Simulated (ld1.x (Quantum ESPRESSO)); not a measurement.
# Pseudopotential generation for Te: PAW, LDA (PW92), part 2 of 2

Task: generate the file, and judge it by its errors in other configurations, its logarithmic derivatives, its ghosts and its cutoff.

ld1.x (Quantum ESPRESSO) 7.5; LDA (PW92), scalar-relativistic. Earlier steps stand in the parts before.

## (3) Configuration tests

File Te.test.in:

```
 &input
   title='Te', zed=52., rel=1, dft='PW', iswitch=2,
   config='[Kr] 4d10 5s1.75 5p4.25'
 /
 &test
   file_pseudo='Te.UPF', nconf=10,
   configts(1)='4s2 4p6 4d10 5s1.75 5p4.25',
   configts(2)='4s2 4p6 4d10 5s2 5p4',
   configts(3)='4s2 4p6 4d10 5s2 5p3',
   configts(4)='4s2 4p6 4d10 5s2 5p2',
   configts(5)='4s2 4p6 4d10 5s2 5p0',
   configts(6)='4s2 4p6 4d10 5s1 5p5',
   configts(7)='4s2 4p6 4d10 5s0 5p6',
   configts(8)='4s1 4p6 4d10 5s2 5p4',
   configts(9)='4s2 4p6 4d10 5s1.75 5p4.25', lsdts(9)=1,
   configts(10)='4s2 4p6 4d10 5s2 5p4', lsdts(10)=1
 /
```

Started as:

```bash
ld1.x < Te.test.in > Te.test.out
```

Te.test.out, the pseudopotential blocks, each with the warnings that came before it:

```text
     ---------------------- Testing the pseudopotential ----------------------

     Te
     scalar relativistic calculation

     atomic number is 52.00   valence charge is 24.00
     dft =SLA  PW   NOGX NOGC   lsd =0 sic =0 latt =0  beta=0.20 tr2=1.0E-14
     mesh =1245 r(mesh) =  99.36066 xmin = -7.00 dx = 0.01250

     n l     nl             e AE (Ry)        e PS (Ry)    De AE-PS (Ry)
     1 0     4S   1( 2.00)      -12.07952      -12.07909       -0.00043
     2 1     4P   1( 6.00)       -8.41921       -8.41882       -0.00039
     3 2     4D   1(10.00)       -3.08986       -3.08955       -0.00031
     2 0     5S   1( 1.75)       -1.14306       -1.14299       -0.00007
     3 1     5P   1( 4.25)       -0.45936       -0.45933       -0.00003

     eps = 9.1E-15  iter =  8

     Etot =  -13577.526242 Ry,   -6788.763121 Ha, -184731.655422 eV
     Etotps =  -824.572936 Ry,    -412.286468 Ha,  -11218.886331 eV

     Ekin =     694.230997 Ry,     347.115499 Ha,    9445.493907 eV
     Encl =   -1619.580074 Ry,    -809.790037 Ha,  -22035.509470 eV
     Ehrt =     440.425219 Ry,     220.212610 Ha,    5992.290375 eV
     Ecxc =    -339.649079 Ry,    -169.824540 Ha,   -4621.161141 eV
     (Ecc =      -0.024265 Ry,      -0.012132 Ha,      -0.330142 eV)

     ---------------------- End of pseudopotential test ----------------------

     ---------------------- Testing the pseudopotential ----------------------

     Te
     scalar relativistic calculation

     atomic number is 52.00   valence charge is 24.00
     dft =SLA  PW   NOGX NOGC   lsd =0 sic =0 latt =0  beta=0.20 tr2=1.0E-14
     mesh =1245 r(mesh) =  99.36066 xmin = -7.00 dx = 0.01250

     n l     nl             e AE (Ry)        e PS (Ry)    De AE-PS (Ry)
     1 0     4S   1( 2.00)      -12.05343      -12.05341       -0.00002
     2 1     4P   1( 6.00)       -8.39332       -8.39328       -0.00004
     3 2     4D   1(10.00)       -3.06494       -3.06489       -0.00005
     2 0     5S   1( 2.00)       -1.12876       -1.12874       -0.00003
     3 1     5P   1( 4.00)       -0.44916       -0.44914       -0.00002

     eps = 8.1E-15  iter = 11

     Etot =  -13577.696645 Ry,   -6788.848323 Ha, -184733.973871 eV
     Etotps =  -824.743338 Ry,    -412.371669 Ha,  -11221.204762 eV
     dEtot_ae =      -0.170403 Ry
     dEtot_ps =      -0.170402 Ry,   Delta E=      -0.000001 Ry

     Ekin =     694.375305 Ry,     347.187653 Ha,    9447.457316 eV
     Encl =   -1620.395022 Ry,    -810.197511 Ha,  -22046.597411 eV
     Ehrt =     440.954018 Ry,     220.477009 Ha,    5999.485056 eV
     Ecxc =    -339.677639 Ry,    -169.838820 Ha,   -4621.549723 eV
     (Ecc =      -0.024265 Ry,      -0.012132 Ha,      -0.330142 eV)

     ---------------------- End of pseudopotential test ----------------------

     ---------------------- Testing the pseudopotential ----------------------

     Te
     scalar relativistic calculation

     atomic number is 52.00   valence charge is 24.00
     dft =SLA  PW   NOGX NOGC   lsd =0 sic =0 latt =0  beta=0.20 tr2=1.0E-14
     mesh =1245 r(mesh) =  99.36066 xmin = -7.00 dx = 0.01250

     n l     nl             e AE (Ry)        e PS (Ry)    De AE-PS (Ry)
     1 0     4S   1( 2.00)      -12.72131      -12.72058       -0.00073
     2 1     4P   1( 6.00)       -9.06076       -9.06007       -0.00069
     3 2     4D   1(10.00)       -3.73006       -3.72946       -0.00059
     2 0     5S   1( 2.00)       -1.74434       -1.74416       -0.00018
     3 1     5P   1( 3.00)       -1.02096       -1.02086       -0.00010

     eps = 7.0E-15  iter = 10

     Etot =  -13576.968285 Ry,   -6788.484143 Ha, -184724.064028 eV
     Etotps =  -824.014855 Ry,    -412.007428 Ha,  -11211.293250 eV
     dEtot_ae =       0.557957 Ry
     dEtot_ps =       0.558081 Ry,   Delta E=      -0.000124 Ry

     Ekin =     693.671894 Ry,     346.835947 Ha,    9437.886917 eV
     Encl =   -1604.136034 Ry,    -802.068017 Ha,  -21825.382606 eV
     Ehrt =     425.584843 Ry,     212.792421 Ha,    5790.376766 eV
     Ecxc =    -339.135558 Ry,    -169.567779 Ha,   -4614.174326 eV
     (Ecc =      -0.024265 Ry,      -0.012132 Ha,      -0.330142 eV)

     ---------------------- End of pseudopotential test ----------------------

     ---------------------- Testing the pseudopotential ----------------------

     Te
     scalar relativistic calculation

     atomic number is 52.00   valence charge is 24.00
     dft =SLA  PW   NOGX NOGC   lsd =0 sic =0 latt =0  beta=0.20 tr2=1.0E-14
     mesh =1245 r(mesh) =  99.36066 xmin = -7.00 dx = 0.01250

     n l     nl             e AE (Ry)        e PS (Ry)    De AE-PS (Ry)
     1 0     4S   1( 2.00)      -13.48657      -13.48492       -0.00164
     2 1     4P   1( 6.00)       -9.82506       -9.82355       -0.00151
     3 2     4D   1(10.00)       -4.48991       -4.48865       -0.00126
     2 0     5S   1( 2.00)       -2.43060       -2.43020       -0.00040
     3 1     5P   1( 2.00)       -1.66013       -1.65994       -0.00019

     eps = 9.7E-15  iter =  9

     Etot =  -13575.632948 Ry,   -6787.816474 Ha, -184705.895845 eV
     Etotps =  -822.679307 Ry,    -411.339654 Ha,  -11193.122193 eV
     dEtot_ae =       1.893294 Ry
     dEtot_ps =       1.893629 Ry,   Delta E=      -0.000335 Ry

     Ekin =     692.332909 Ry,     346.166454 Ha,    9419.669093 eV
     Encl =   -1585.234833 Ry,    -792.617416 Ha,  -21568.218663 eV
     Ehrt =     408.731420 Ry,     204.365710 Ha,    5561.074270 eV
     Ecxc =    -338.508803 Ry,    -169.254401 Ha,   -4605.646893 eV
     (Ecc =      -0.024265 Ry,      -0.012132 Ha,      -0.330142 eV)

     ---------------------- End of pseudopotential test ----------------------

     ---------------------- Testing the pseudopotential ----------------------

     Te
     scalar relativistic calculation

     atomic number is 52.00   valence charge is 24.00
     dft =SLA  PW   NOGX NOGC   lsd =0 sic =0 latt =0  beta=0.20 tr2=1.0E-14
     mesh =1245 r(mesh) =  99.36066 xmin = -7.00 dx = 0.01250

     n l     nl             e AE (Ry)        e PS (Ry)    De AE-PS (Ry)
     1 0     4S   1( 2.00)      -15.24530      -15.24313       -0.00217
     2 1     4P   1( 6.00)      -11.57994      -11.57811       -0.00183
     3 2     4D   1(10.00)       -6.22852       -6.22720       -0.00132
     2 0     5S   1( 2.00)       -3.95217       -3.95172       -0.00044
     3 1     5P   1( 0.00)       -3.08034       -3.08074        0.00041

     eps = 1.7E-17  iter = 11

     Etot =  -13570.919545 Ry,   -6785.459772 Ha, -184641.766720 eV
     Etotps =  -817.964758 Ry,    -408.982379 Ha,  -11128.977483 eV
     dEtot_ae =       6.606698 Ry
     dEtot_ps =       6.608178 Ry,   Delta E=      -0.001481 Ry

     Ekin =     687.469128 Ry,     343.734564 Ha,    9353.493985 eV
     Encl =   -1540.783280 Ry,    -770.391640 Ha,  -20963.424474 eV
     Ehrt =     372.450925 Ry,     186.225462 Ha,    5067.452988 eV
     Ecxc =    -337.101531 Ry,    -168.550766 Ha,   -4586.499982 eV
     (Ecc =      -0.024265 Ry,      -0.012132 Ha,      -0.330142 eV)

     ---------------------- End of pseudopotential test ----------------------

     ---------------------- Testing the pseudopotential ----------------------

     Te
     scalar relativistic calculation

     atomic number is 52.00   valence charge is 24.00
     dft =SLA  PW   NOGX NOGC   lsd =0 sic =0 latt =0  beta=0.20 tr2=1.0E-14
     mesh =1245 r(mesh) =  99.36066 xmin = -7.00 dx = 0.01250

     n l     nl             e AE (Ry)        e PS (Ry)    De AE-PS (Ry)
     1 0     4S   1( 2.00)      -12.15603      -12.15429       -0.00174
     2 1     4P   1( 6.00)       -8.49511       -8.49358       -0.00153
     3 2     4D   1(10.00)       -3.16286       -3.16170       -0.00116
     2 0     5S   1( 1.00)       -1.18452       -1.18432       -0.00020
     3 1     5P   1( 5.00)       -0.48898       -0.48890       -0.00008

     eps = 7.1E-15  iter =  9

     Etot =  -13577.009015 Ry,   -6788.504507 Ha, -184724.618185 eV
     Etotps =  -824.055745 Ry,    -412.027873 Ha,  -11211.849589 eV
     dEtot_ae =       0.517227 Ry
     dEtot_ps =       0.517191 Ry,   Delta E=       0.000036 Ry

     Ekin =     693.791101 Ry,     346.895550 Ha,    9439.508806 eV
     Encl =   -1617.165693 Ry,    -808.582846 Ha,  -22002.660144 eV
     Ehrt =     438.885835 Ry,     219.442917 Ha,    5971.345982 eV
     Ecxc =    -339.566988 Ry,    -169.783494 Ha,   -4620.044234 eV
     (Ecc =      -0.024265 Ry,      -0.012132 Ha,      -0.330142 eV)

     ---------------------- End of pseudopotential test ----------------------

     ---------------------- Testing the pseudopotential ----------------------

     Te
     scalar relativistic calculation

     atomic number is 52.00   valence charge is 24.00
     dft =SLA  PW   NOGX NOGC   lsd =0 sic =0 latt =0  beta=0.20 tr2=1.0E-14
     mesh =1245 r(mesh) =  99.36066 xmin = -7.00 dx = 0.01250

     n l     nl             e AE (Ry)        e PS (Ry)    De AE-PS (Ry)
     1 0     4S   1( 2.00)      -12.25444      -12.25074       -0.00370
     2 1     4P   1( 6.00)       -8.59269       -8.58944       -0.00325
     3 2     4D   1(10.00)       -3.25655       -3.25407       -0.00248
     2 0     5S   1( 0.00)       -1.23695       -1.23651       -0.00044
     3 1     5P   1( 6.00)       -0.52648       -0.52631       -0.00017

     eps = 4.4E-15  iter = 15

     Etot =  -13576.305954 Ry,   -6788.152977 Ha, -184715.052558 eV
     Etotps =  -823.352856 Ry,    -411.676428 Ha,  -11202.286294 eV
     dEtot_ae =       1.220288 Ry
     dEtot_ps =       1.220080 Ry,   Delta E=       0.000208 Ry

     Ekin =     693.187909 Ry,     346.593954 Ha,    9431.301961 eV
     Encl =   -1614.006343 Ry,    -807.003171 Ha,  -21959.674998 eV
     Ehrt =     436.930726 Ry,     218.465363 Ha,    5944.745378 eV
     Ecxc =    -339.465148 Ry,    -169.732574 Ha,   -4618.658634 eV
     (Ecc =      -0.024265 Ry,      -0.012132 Ha,      -0.330142 eV)

     ---------------------- End of pseudopotential test ----------------------

     Warning: n=2, l=1 expected 0 nodes, found 1
     ---------------------- Testing the pseudopotential ----------------------

     Te
     scalar relativistic calculation

     atomic number is 52.00   valence charge is 24.00
     dft =SLA  PW   NOGX NOGC   lsd =0 sic =0 latt =0  beta=0.20 tr2=1.0E-14
     mesh =1245 r(mesh) =  99.36066 xmin = -7.00 dx = 0.01250

     n l     nl             e AE (Ry)        e PS (Ry)    De AE-PS (Ry)
     1 0     4S   1( 1.00)      -13.40999      -13.40101       -0.00898  !
     2 1     4P   1( 6.00)       -9.71381       -9.70601       -0.00780  !
     3 2     4D   1(10.00)       -4.29885       -4.29263       -0.00622  !
     2 0     5S   1( 2.00)       -1.91251       -1.90962       -0.00289
     3 1     5P   1( 4.00)       -1.13042       -1.12977       -0.00065

     eps = 5.5E-15  iter = 14

     Etot =  -13564.983225 Ry,   -6782.491613 Ha, -184560.998983 eV
     Etotps =  -812.029882 Ry,    -406.014941 Ha,  -11048.229375 eV
     dEtot_ae =      12.543017 Ry
     dEtot_ps =      12.543055 Ry,   Delta E=      -0.000038 Ry

     Ekin =     679.024241 Ry,     339.512121 Ha,    9238.595449 eV
     Encl =   -1567.249298 Ry,    -783.624649 Ha,  -21323.512994 eV
     Ehrt =     414.051794 Ry,     207.025897 Ha,    5633.461648 eV
     Ecxc =    -337.856619 Ry,    -168.928309 Ha,   -4596.773477 eV
     (Ecc =      -0.024265 Ry,      -0.012132 Ha,      -0.330142 eV)

     ---------------------- End of pseudopotential test ----------------------

     ---------------------- Testing the pseudopotential ----------------------

     Te
     scalar relativistic calculation

     atomic number is 52.00   valence charge is 24.00
     dft =SLA  PW   NOGX NOGC   lsd =1 sic =0 latt =0  beta=0.20 tr2=1.0E-14
     mesh =1245 r(mesh) =  99.36066 xmin = -7.00 dx = 0.01250

     n l     nl             e AE (Ry)        e PS (Ry)    De AE-PS (Ry)
     1 0     4S   1( 1.00)      -12.07837      -12.07785       -0.00051
     2 1     4P   1( 3.00)       -8.41875       -8.41830       -0.00045
     3 2     4D   1( 5.00)       -3.09330       -3.09299       -0.00031
     2 0     5S   1( 1.00)       -1.17664       -1.17665        0.00001
     3 1     5P   1( 3.00)       -0.49153       -0.49154        0.00001
     1 0     4S   2( 1.00)      -12.06917      -12.06888       -0.00029
     2 1     4P   2( 3.00)       -8.40823       -8.40796       -0.00027
     3 2     4D   2( 5.00)       -3.07493       -3.07469       -0.00024
     2 0     5S   2( 0.75)       -1.09581       -1.09567       -0.00014
     3 1     5P   2( 1.25)       -0.41500       -0.41492       -0.00007

     eps = 4.9E-15  iter = 15

     Etot =  -13577.564537 Ry,   -6788.782269 Ha, -184732.176450 eV
     Etotps =  -824.611283 Ry,    -412.305641 Ha,  -11219.408062 eV
     dEtot_ae =      -0.038295 Ry
     dEtot_ps =      -0.038347 Ry,   Delta E=       0.000052 Ry

     Ekin =     694.292361 Ry,     347.146181 Ha,    9446.328805 eV
     Encl =   -1619.752509 Ry,    -809.876255 Ha,  -22037.855576 eV
     Ehrt =     440.545590 Ry,     220.272795 Ha,    5993.928100 eV
     Ecxc =    -339.696725 Ry,    -169.848362 Ha,   -4621.809390 eV
     (Ecc =      -0.024265 Ry,      -0.012132 Ha,      -0.330142 eV)

     ---------------------- End of pseudopotential test ----------------------

     ---------------------- Testing the pseudopotential ----------------------

     Te
     scalar relativistic calculation

     atomic number is 52.00   valence charge is 24.00
     dft =SLA  PW   NOGX NOGC   lsd =1 sic =0 latt =0  beta=0.20 tr2=1.0E-14
     mesh =1245 r(mesh) =  99.36066 xmin = -7.00 dx = 0.01250

     n l     nl             e AE (Ry)        e PS (Ry)    De AE-PS (Ry)
     1 0     4S   1( 1.00)      -12.05130      -12.05122       -0.00008
     2 1     4P   1( 3.00)       -8.39174       -8.39166       -0.00007
     3 2     4D   1( 5.00)       -3.06677       -3.06674       -0.00003
     2 0     5S   1( 1.00)       -1.16028       -1.16032        0.00004
     3 1     5P   1( 3.00)       -0.48059       -0.48061        0.00002
     1 0     4S   2( 1.00)      -12.04316      -12.04328        0.00012
     2 1     4P   2( 3.00)       -8.38256       -8.38265        0.00009
     3 2     4D   2( 5.00)       -3.05075       -3.05078        0.00003
     2 0     5S   2( 1.00)       -1.08291       -1.08282       -0.00009
     3 1     5P   2( 1.00)       -0.40448       -0.40442       -0.00005

     eps = 9.8E-15  iter = 14

     Etot =  -13577.734432 Ry,   -6788.867216 Ha, -184734.487990 eV
     Etotps =  -824.781180 Ry,    -412.390590 Ha,  -11221.719625 eV
     dEtot_ae =      -0.208190 Ry
     dEtot_ps =      -0.208243 Ry,   Delta E=       0.000053 Ry

     Ekin =     694.433522 Ry,     347.216761 Ha,    9448.249392 eV
     Encl =   -1620.575134 Ry,    -810.287567 Ha,  -22049.047957 eV
     Ehrt =     441.085429 Ry,     220.542714 Ha,    6001.272986 eV
     Ecxc =    -339.724996 Ry,    -169.862498 Ha,   -4622.194046 eV
     (Ecc =      -0.024265 Ry,      -0.012132 Ha,      -0.330142 eV)

     ---------------------- End of pseudopotential test ----------------------
```

The tests as a table, with energies relative to 4s2 4p6 4d10 5s1.75 5p4.25. Spin-polarised rows fill open shells by Hund's rule and count from the unpolarised reference. A star marks tests that logged a warning.

```csv
valence configuration,charge,ΔE all-electron (eV),error AE − PS (meV)
4s2 4p6 4d10 5s2 5p4,0,-2.318,0.0
4s2 4p6 4d10 5s2 5p3,+1,7.591,-1.7
4s2 4p6 4d10 5s2 5p2,+2,25.760,-4.6
4s2 4p6 4d10 5s2 5p0,+4,89.889,-20
4s2 4p6 4d10 5s1 5p5,0,7.037,+0.5
4s2 4p6 4d10 5s0 5p6,0,16.603,+2.8
4s1 4p6 4d10 5s2 5p4 *,+1,170.656,-0.5
4s2 4p6 4d10 5s1.75 5p4.25 (spin-polarised),0,-0.521,+0.7
4s2 4p6 4d10 5s2 5p4 (spin-polarised),0,-2.833,+0.7
```

## (4) Does it scatter like the atom?

Taken from the files of the generation run. The phase is arctan(r·u′/u) with u = r·R, unwrapped, with energies in Ry. A pole is an energy at which the radial function vanishes at the test radius. The pseudo phase is shifted by a multiple of π to meet the all-electron one at the reference energy. Levels narrower than the energy grid can be missing from the poles. Left out: d, where the overlap operator is not positive , so their phases aren't trusted. The last column is the largest difference on the grid between −1 and +1 Ry.

| channel | radius (bohr) | reference (Ry) | poles AE | poles PS | window around the reference with phases within 0.05 rad (Ry) | largest difference near zero (rad) |
| --- | --- | --- | --- | --- | --- | --- |
| s | 1.81 | -1.14 | -12.01, 4.51 | -12.01, 4.55 | the whole range | 0.000 |
| p | 1.81 | -0.46 | -8.28 | -8.28 | the whole range | 0.011 |

Phases (rad) along the scan:

```csv
E (Ry),p AE,p PS,s AE,s PS
-14.00,1.406,1.406,1.395,1.395
-13.04,1.398,1.397,1.375,1.375
-12.08,1.387,1.387,-1.394,-1.391
-11.12,1.373,1.373,-1.738,-1.738
-10.16,1.351,1.350,-1.760,-1.760
-9.20,1.289,1.288,-1.778,-1.778
-8.24,-1.597,-1.598,-1.797,-1.797
-7.28,-1.750,-1.752,-1.821,-1.821
-6.32,-1.789,-1.790,-1.851,-1.851
-5.36,-1.822,-1.824,-1.893,-1.893
-4.40,-1.861,-1.862,-1.955,-1.955
-3.44,-1.912,-1.914,-2.061,-2.061
-2.48,-1.991,-1.992,-2.275,-2.275
-1.52,-2.128,-2.129,-2.816,-2.815
-0.56,-2.420,-2.420,-3.768,-3.767
0.40,-3.124,-3.129,-4.278,-4.278
1.36,-3.954,-3.969,-4.484,-4.483
2.32,-4.328,-4.346,-4.589,-4.588
3.28,-4.494,-4.514,-4.654,-4.653
4.24,-4.586,-4.610,-4.701,-4.700
```

## (5) Cutoff and ghost test in a Bessel basis

This step uses the generator's waves and projectors in a separate script. Basis: spherical Bessel functions vanishing at 20 bohr, q² up to the cutoff; potential fixed at the reference.

No cutoffs are read. The overlap operator is not positive in d (lowest eigenvalue -0.817), so the test is not defined there. The ghost test is not conclusive.

## (6) What came out

This closing draws on all 2 parts.

| quantity | value |
| --- | --- |
| cutoffs | not determined |
| bound ghosts | not determined |
| largest test error (AE − PS), unpolarised tests | -20 meV, for 4s2 4p6 4d10 5s2 5p0 |
| largest phase difference near zero energy, channels read | 0.011 rad |
| lowest eigenvalue of the overlap (Bessel basis) | -0.817 (d) |
| density cutoff estimated by the generator | 233 Ry |

In words: The overlap operator is not positive definite in d, so a plane-wave run would break down once the basis is large enough. The worst unpolarised test, 4s2 4p6 4d10 5s2 5p0, is off by 20 meV on 89.9 eV; by total energies transferability rates as good. No cutoffs are read. Ghosts could not be judged. Near zero energy the phases of the channels with partial waves that could be evaluated agree within 0.011 rad.

The calculation behind this needed 2.9 s (wall time) on one thread of Arm Neoverse V1. The machine was shared with other jobs.
